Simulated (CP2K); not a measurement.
# CH5FSeSn (SMILES [CH3][SnH]([F])[SeH]): PM6

Aim: the energy change on altering one bond length of CH5FSeSn at PM6, from 2 runs. 

The results are computed with CP2K 2026.2.

3 further runs of the same task are left out: 3 set aside as unsound or not needed.

**1. The structure to begin with**

CH5FSeSn has 9 atoms, charge 0, and is taken as a singlet. SMILES: `[CH3][SnH]([F])[SeH]`. The shape comes from a force field and isn't a relaxed structure. This is one conformer, not always the lowest.

Bond lengths: C1–Sn2 2.093 Å, Sn2–F3 1.916 Å, Sn2–Se4 2.495 Å, C1–H5 1.145 Å, C1–H6 1.172 Å, C1–H7 1.103 Å, Sn2–H8 1.743 Å, Se4–H9 1.548 Å. Some angles: C1–Sn2–F3 108.6°, C1–Sn2–Se4 111.3°, F3–Sn2–Se4 108.2°, C1–Sn2–H8 108.7°, F3–Sn2–H8 108.7°, Se4–Sn2–H8 111.3°, Sn2–C1–H5 111.5°, Sn2–C1–H6 110.6°, Sn2–C1–H7 113.0°, Sn2–Se4–H9 93.7°.

**2. Energy and gradient at PM6**

Input file molecule.xyz:

```xyz
9

C     -0.154600     0.483100    -1.232600
Sn     0.534600    -0.664300     0.375900
F      2.130900     0.142500     1.061900
Se    -1.149100    -0.747100     2.215300
H     -1.128900     0.062500    -1.661500
H     -0.423800     1.567800    -0.880600
H      0.588300     0.579200    -2.042700
H      0.919400    -2.263100    -0.201500
H     -1.228200     0.793100     2.348600
```

Input file gas.inp:

```
&GLOBAL
    PROJECT_NAME gas
    RUN_TYPE ENERGY_FORCE
    PRINT_LEVEL MEDIUM
&END
&FORCE_EVAL
    METHOD QUICKSTEP
    &DFT
        ! Quickstep
        &QS
            METHOD PM6
            EPS_DEFAULT 1.0E-10
            &SE
                &COULOMB
                    CUTOFF [angstrom] 50
                    RC_RANGE [angstrom] 0
                &END
                &EXCHANGE
                    CUTOFF [angstrom] 50
                    RC_RANGE [angstrom] 0
                &END
            &END
        &END
        &POISSON
            PERIODIC NONE
            POISSON_SOLVER ANALYTIC
        &END
        ! SCF settings
        &SCF
            SCF_GUESS ATOMIC
            EPS_SCF 1.0E-06
            MAX_SCF 80
            &DIAGONALIZATION
                ALGORITHM STANDARD
            &END
            &MIXING
                METHOD DIRECT_P_MIXING
                ALPHA 0.4
            &END
        &END
        &PRINT
            &MOMENTS
                PERIODIC F
                REFERENCE COM
                MAX_MOMENT 1
            &END
            &MO ON
                ENERGIES T
                OCCUPATION_NUMBERS T
                NDIGITS 6
                &EACH
                    QS_SCF 0
                &END
                ADD_LAST NUMERIC
            &END
            &HIRSHFELD OFF
            &END
        &END
    &END
    &SUBSYS
        &CELL
            ABC 11.4 11.8 12.4
            PERIODIC NONE
        &END
        &TOPOLOGY
            COORD_FILE_NAME molecule.xyz
            COORD_FILE_FORMAT XYZ
            &CENTER_COORDINATES
            &END
        &END
    &END
    &PRINT
        &FORCES ON
        &END
    &END
&END
```

The run is started by

```bash
$ OMP_NUM_THREADS=1 cp2k.psmp -i gas.inp > gas.out 2>&1
```

Log:

```text
CP2K| version string:                                       CP2K version 2026.2
[...]
 GLOBAL| Method name                                                        CP2K
[...]
 GLOBAL| Run type                                                   ENERGY_FORCE
[...]
                             - Atoms:                                          9
[...]
                             - Spherical basis functions:                     21
[...]
 Number of electrons:                                                         26
[...]
     1 P_Mix/Diag. 0.40E+00    0.0     0.97849142       -27.5449508145 -2.75E+01
[...]
    17 DIIS/Diag.  0.17E-06    0.0     0.00000040       -32.2637587225 -5.71E-12
  *** SCF run converged in    17 steps ***
  Core-core repulsion energy [eV]:                           1282.29190051295018
  Core Hamiltonian energy [eV]:                             -1430.33833810562396
  Two-electron integral energy [eV]:                        -1459.79017132053332
  Electronic energy [eV]:                                   -2160.23342376589062
  Total energy [eV]:                                         -877.94152325294021
  Atomic reference energy [eV]:                               875.21971370254528
  Heat of formation [kcal/mol]:                               -62.76642429917408
[...]
 SE_DIPOLE| Moment [Debye]          1.79321802       0.23686890       2.25950587
 SE_DIPOLE| Derivative [a.u.]       0.00000000       0.00000000       0.00000000
 ENERGY| Total FORCE_EVAL ( QS ) energy [hartree]            -32.263758722488419
 FORCES| Atomic forces [hartree/bohr]
 FORCES|   Atom     x               y               z               |f|
 FORCES|      1 -2.96764172E-02  3.72215593E-02 -9.50676157E-03   4.85439257E-02
 FORCES|      2 -1.52285851E-02 -4.76924801E-02 -3.32133210E-02   6.00800063E-02
 FORCES|      3  3.02283926E-02  1.72110436E-02  1.33170311E-02   3.72467322E-02
 FORCES|      4 -1.41854274E-02  3.18852377E-02  1.90879181E-02   3.97774226E-02
 FORCES|      5  2.50597228E-02  8.83308598E-03  9.44726891E-03   2.82004256E-02
 FORCES|      6  9.85423523E-03 -3.38570902E-02 -1.27992176E-02   3.75130441E-02
 FORCES|      7 -7.34985637E-03 -1.53075719E-03  7.79369837E-03   1.08215221E-02
 FORCES|      8 -1.08689958E-03  1.89553613E-02  9.20127817E-03   2.10985922E-02
 FORCES|      9  2.38483490E-03 -3.10259604E-02 -3.32789450E-03   3.12949283E-02
 FORCES| Sum     8.46545056E-16 -8.32667268E-17  0.00000000E+00
 FORCES| Total atomic force                                       8.50630284E-16
[...]
```

Run time: 0.91 s. Hardware: 1 thread of AMD EPYC 7B13 (Zen 3), shared host; peak memory 0.19 GiB.

**3. The distorted shape, same level**

Input file molecule.xyz:

```xyz
9

C     -0.138779     0.175036    -1.259262
Sn     0.550421    -0.972364     0.349238
F      2.146721    -0.165564     1.035238
Se    -1.133279    -1.055164     2.188638
H     -1.113079    -0.245564    -1.688162
H     -0.407979     1.259736    -0.907262
H      0.604121     0.271136    -2.069362
H      0.935221    -2.571164    -0.228162
H     -1.228200     0.793100     2.348600
```

Input file molecule.inp:

```
&GLOBAL
    PROJECT_NAME molecule
    RUN_TYPE ENERGY_FORCE
    PRINT_LEVEL MEDIUM
&END
&FORCE_EVAL
    METHOD QUICKSTEP
    &DFT
        CHARGE 0
        MULTIPLICITY 1
        # Quickstep
        &QS
            METHOD PM6
            EPS_DEFAULT 1.0E-10
            &SE
                &COULOMB
                    CUTOFF [angstrom] 50
                    RC_RANGE [angstrom] 0
                &END
                &EXCHANGE
                    CUTOFF [angstrom] 50
                    RC_RANGE [angstrom] 0
                &END
            &END
        &END
        # no periodic images
        &POISSON
            PERIODIC NONE
            POISSON_SOLVER ANALYTIC
        &END
        &SCF
            SCF_GUESS ATOMIC
            EPS_SCF 1.0E-06
            MAX_SCF 80
            &DIAGONALIZATION
                ALGORITHM STANDARD
            &END
            &MIXING
                METHOD DIRECT_P_MIXING
                ALPHA 0.4
            &END
        &END
        # extra output
        &PRINT
            &MOMENTS
                PERIODIC F
                REFERENCE COM
                MAX_MOMENT 1
            &END
            &MO ON
                ENERGIES T
                OCCUPATION_NUMBERS T
                NDIGITS 6
                &EACH
                    QS_SCF 0
                &END
                ADD_LAST NUMERIC
            &END
            &HIRSHFELD OFF
            &END
        &END
    &END
    # atoms, cell and kinds
    &SUBSYS
        # vacuum box
        &CELL
            ABC [angstrom] 11.4 11.8 12.4
            PERIODIC NONE
        &END
        &TOPOLOGY
            COORD_FILE_NAME molecule.xyz
            COORD_FILE_FORMAT XYZ
            &CENTER_COORDINATES
            &END
        &END
    &END
    &PRINT
        &FORCES ON
        &END
    &END
&END
```

The run is started by

```bash
$ OMP_NUM_THREADS=1 cp2k.psmp molecule.inp > molecule.out
```

Log:

```text
CP2K| version string:                                       CP2K version 2026.2
[...]
 GLOBAL| Method name                                                        CP2K
[...]
 GLOBAL| Run type                                                   ENERGY_FORCE
[...]
                             - Atoms:                                          9
[...]
                             - Spherical basis functions:                     21
[...]
 Number of electrons:                                                         26
[...]
     1 P_Mix/Diag. 0.40E+00    0.0     0.96130772       -27.5959356055 -2.76E+01
[...]
    17 DIIS/Diag.  0.21E-06    0.0     0.00000035       -32.2245309706 -6.05E-12
  *** SCF run converged in    17 steps ***
  Core-core repulsion energy [eV]:                           1276.01715782463179
  Core Hamiltonian energy [eV]:                             -1429.45617436753355
  Two-electron integral energy [eV]:                        -1446.87013059257220
  Electronic energy [eV]:                                   -2152.89123966381976
  Total energy [eV]:                                         -876.87408183918797
  Atomic reference energy [eV]:                               875.21971370254528
  Heat of formation [kcal/mol]:                               -38.15063856928641
[...]
 SE_DIPOLE| Moment [Debye]          1.89829821      -0.36070924       2.13007039
 SE_DIPOLE| Derivative [a.u.]       0.00000000       0.00000000       0.00000000
 ENERGY| Total FORCE_EVAL ( QS ) energy [hartree]            -32.224530970626176
 FORCES| Atomic forces [hartree/bohr]
 FORCES|   Atom     x               y               z               |f|
 FORCES|      1 -2.98292238E-02  3.78502386E-02 -9.70244291E-03   4.91585247E-02
 FORCES|      2 -1.69999367E-02 -4.86518778E-02 -3.12753365E-02   6.02839094E-02
 FORCES|      3  3.04404535E-02  1.75633362E-02  1.34200706E-02   3.76190149E-02
 FORCES|      4 -1.57583146E-02  8.97664293E-02  2.24525745E-02   9.38640209E-02
 FORCES|      5  2.50903606E-02  8.72917164E-03  9.46501082E-03   2.82012599E-02
 FORCES|      6  9.90537306E-03 -3.39888458E-02 -1.29085426E-02   3.76827352E-02
 FORCES|      7 -7.34725085E-03 -1.59151593E-03  7.79478110E-03   1.08292950E-02
 FORCES|      8 -8.97611650E-04  1.89983236E-02  8.95731421E-03   2.10232130E-02
 FORCES|      9  5.39615049E-03 -8.86752598E-02 -8.20342922E-03   8.92172427E-02
 FORCES| Sum     3.88578059E-16  1.66533454E-16 -7.07767178E-16
 FORCES| Total atomic force                                       8.24415355E-16
[...]
```

Wall time 0.91 s (1 thread of AMD EPYC 7B13 (Zen 3), shared host); peak memory 0.19 GiB.

**4. Summary of results**

At PM6:

| quantity | value |
| --- | --- |
| first shape: total energy | -32.26376 Eh |
| first shape: dipole moment | 2.89 D |
| first shape: HOMO energy | -8.95 eV |
| first shape: heat of formation at this unrelaxed shape | -62.8 kcal/mol |
| first shape: largest force on an atom | 3.089 eV/Å |
| distorted shape: total energy | -32.22453 Eh |
| distorted shape: dipole moment | 2.88 D |
| distorted shape: HOMO energy | -8.87 eV |
| distorted shape: heat of formation at this unrelaxed shape | -38.2 kcal/mol |
| distorted shape: largest force on an atom | 4.827 eV/Å |
| energy change with the Se4–H9 bond stretched from 1.548 to 1.858 Å | 1.067 eV |

With the Se4–H9 bond stretched from 1.548 to 1.858 Å the energy rises by 1.07 eV (103 kJ/mol). The first shape isn't relaxed at this level, so the change isn't measured from a minimum. The largest force (first shape) is 3.09 eV/Å: the shape isn't a stationary point for this species at this level.
